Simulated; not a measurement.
# NbVS3: from a guess to a relaxed structure

Aim: relax a trial structure of NbVS3 and see where it ends.

Method: DFT PBE, scalar-relativistic, plane waves, PAW.

1 further run of the same task is left out (it didn't finish).

## 1. The system as given

It takes space group Pmmm (No. 47, orthorhombic). Conventional cell: a = 4.327 Å, b = 4.467 Å, c = 4.702 Å, α = 90.00°, β = 90.00°, γ = 90.00°. Around Nb (site symmetry mmm) lie 12 S at 3.11 to 3.24 Å. V (site symmetry mmm) is surrounded by 6 S at 2.16 to 2.35 Å. S (site symmetry mmm) has 2 V at 2.16 Å and 4 Nb at 3.24 Å in its first shell of neighbours. S (site symmetry mmm) has 2 V at 2.35 Å and 4 Nb at 3.11 Å in its first shell of neighbours. Around S (site symmetry mmm) lie 2 V at 2.23 Å and 4 Nb at 3.20 Å.

Coordinates:

```xyz
5
Lattice="4.3270 0.0000 0.0000 0.0000 4.4666 0.0000 0.0000 0.0000 4.7022" Properties=species:S:1:pos:R:3 pbc="T T T"
Nb    0.0000    0.0000    0.0000
V     2.1635    2.2333    2.3511
S     0.0000    2.2333    2.3511
S     2.1635    2.2333    0.0000
S     2.1635    0.0000    2.3511
```

A structure generator made this guess: species swapped into a database cell of TiPbO3 (Pmmm, No. 47), with V on the Ti sites, Nb on the Pb sites and S on the O sites. Lengths come from tabulated atomic sizes and are only a guess.

## 2. The guess as it stands, on a coarse mesh

Input file input.yaml:

```yaml
crystal:
  lattice:
    - [4.32704448, 0.0, 0.0]
    - [0.0, 4.46662656, 0.0]
    - [0.0, 0.0, 4.70224108]
  atoms:
    - { symbol: Nb, position: [0.0, 0.0, 0.0] }
    - { symbol: V, position: [0.5, 0.5, 0.5], spin: 2.0 }
    - { symbol: S, position: [0.0, 0.5, 0.5] }
    - { symbol: S, position: [0.5, 0.5, 0.0] }
    - { symbol: S, position: [0.5, 0.0, 0.5] }
basis:
  ecutwfc: 420
kpoints:
  mp_grid: { grid: [4, 4, 4] }
hamiltonian:
  xc: pbe
scf:
  occupations: { method: gaussian, width: 0.1 }
  lower_state_search: "off"
output:
  forces: true
  stress: true
  eigenvalues: true
  populations: true
magnetization:
  spin_polarized: true
```

Started as:

```sh
$ dft run input.yaml --threads 1 --pin off --max-ram 2560MiB --backend cpu --events-out ev --progress --plain --runs-dir out
```

Standard output (excerpt; [...] marks lines left out):

```text
Warning: RAYON_NUM_THREADS=1 ignored (pool sized by the plan → 1); use --threads N
[...]
Pseudopotentials: kind: paw
Pseudopotential: Nb, paw, valence charge 13, recommended cutoff 420 eV (normal), Nb.paw
Pseudopotential: V, paw, valence charge 13, recommended cutoff 420 eV (normal), V.paw
Pseudopotential: S, paw, valence charge 6, recommended cutoff 420 eV (normal), S.paw
Functional definition: PBE
[...]
Crystal: 5 atoms, lattice volume = 90.882 Å³
Basis set: ecut = 420 eV, 1783 PW (Γ), exchange–correlation on 60×60×64 points (8 copies of the dense FFT grid, shifted against one another)
Bands: 28, of which v1, the nominal top of the filled ones, is band 22 counted from 1 (21 counted from 0)
Symmetry: 8 space group operations
Space group: Pmmm (ITA 47), of the structure as read, at distance tolerance 4.5e-5 Å
Magnetic group: BNS 47.249 (UNI 347), of the structure as read, at distance tolerance 4.5e-5 Å
k-points: 27 of 64
[...]
Starting moments: Σ|m| = 2 μB on 1 of 5 sites
[...]
SCF iter   1: F=—  HF=-10175.408035 eV  |F-HF|=—  |Δ(HF+E_count)|=         —  Δρ=9.85e-2 (↑9.85e-2 ↓8.69e-2)  dr2=7.18e1  dr2_m=9.58e-2  M=2.617 μB ∫|m|=2.636 μB  β_m=1.00  ethr=3.10e-3  ⟨swp⟩=5.5  Hψ=5814  notcnv=0
[...]
spin=Collinear: Kerker preconditioning applied to the charge; magnetization (m = ρ↑ − ρ↓) channel mixes plain (no charge-response kernel on spin).
[...]
SCF converged after 23 iterations
Magnetization: 3.6013 μB (23.8007 up, 20.1993 down)
Absolute magnetization: 4.4641 μB (∫|ρ↑−ρ↓|, with the PAW one-centre terms)
Spin contamination: 0.1683 ħ² per cell (⟨S²⟩ above its minimum at these occupations)
Per-site moments (μB) at R_I (Å): [(2.1999203253168704, 1.2826373388314312), (1.0138230765921359, 0.892452924), (-0.11861353140791256, 0.892452924), (-0.09149910112974065, 0.9698372227500001), (-0.11777818514150509, 0.921241728)]
Free energy (F): -10170.403060 eV
[...]
E sigma→0 (E₀):  -10170.394378 eV
Entropy (-TS):   -0.017364 eV (-3.473 meV/atom)
Fermi energy:    10.929375 eV
[...]
--- Forces (eV/Å), atoms counted from 1 ---
  atom   1  Nb     0.00000000     0.00000000     0.00000000
  atom   2  V      0.00000000     0.00000000     0.00000000
  atom   3  S      0.00000000     0.00000000     0.00000000
  atom   4  S      0.00000000     0.00000000     0.00000000
  atom   5  S      0.00000000     0.00000000     0.00000000
[...]
--- Stress (GPa, compression-positive) ---
        7.312535       0.000000       0.000000
        0.000000       3.794347       0.000000
        0.000000       0.000000      -0.308423
  P = ⅓ Tr σ = 3.5995 GPa (35.995 kbar)
--- Band table (eV; the first three rows and the last of 54) ---
[...]
--- Löwdin populations: 5 sites ---
  site symbol       q [e]    m [muB]
     0     Nb     12.3584     2.7967
     1      V     12.4741     1.3360
     2      S      6.2351    -0.2241
     3      S      6.3794    -0.1507
     4      S      6.2966    -0.2086
  spilling = 0.005827 (of n_electrons = 44.000000)
```

It took 8.6 s on 1 thread of AMD EPYC 9R45 (Zen 5), shared host; peak memory 0.47 GiB.

By site:

```
atom  moment in the atom's sphere (μB)  Löwdin electrons
 Nb1                              2.20             12.36
  V2                              1.01             12.47
  S3                             -0.12              6.24
  S4                             -0.09              6.38
  S5                             -0.12              6.30
```

The Löwdin counts miss 0.26 of the 44 electrons, which the atomic orbitals do not span, so they are no charges.

The probe gives pressure 3.6 GPa, largest force 0.00 eV/Å, gap on this mesh none (metal). The relaxation goes to the converged mesh at once.

(Part 1 of 2 ends here.)
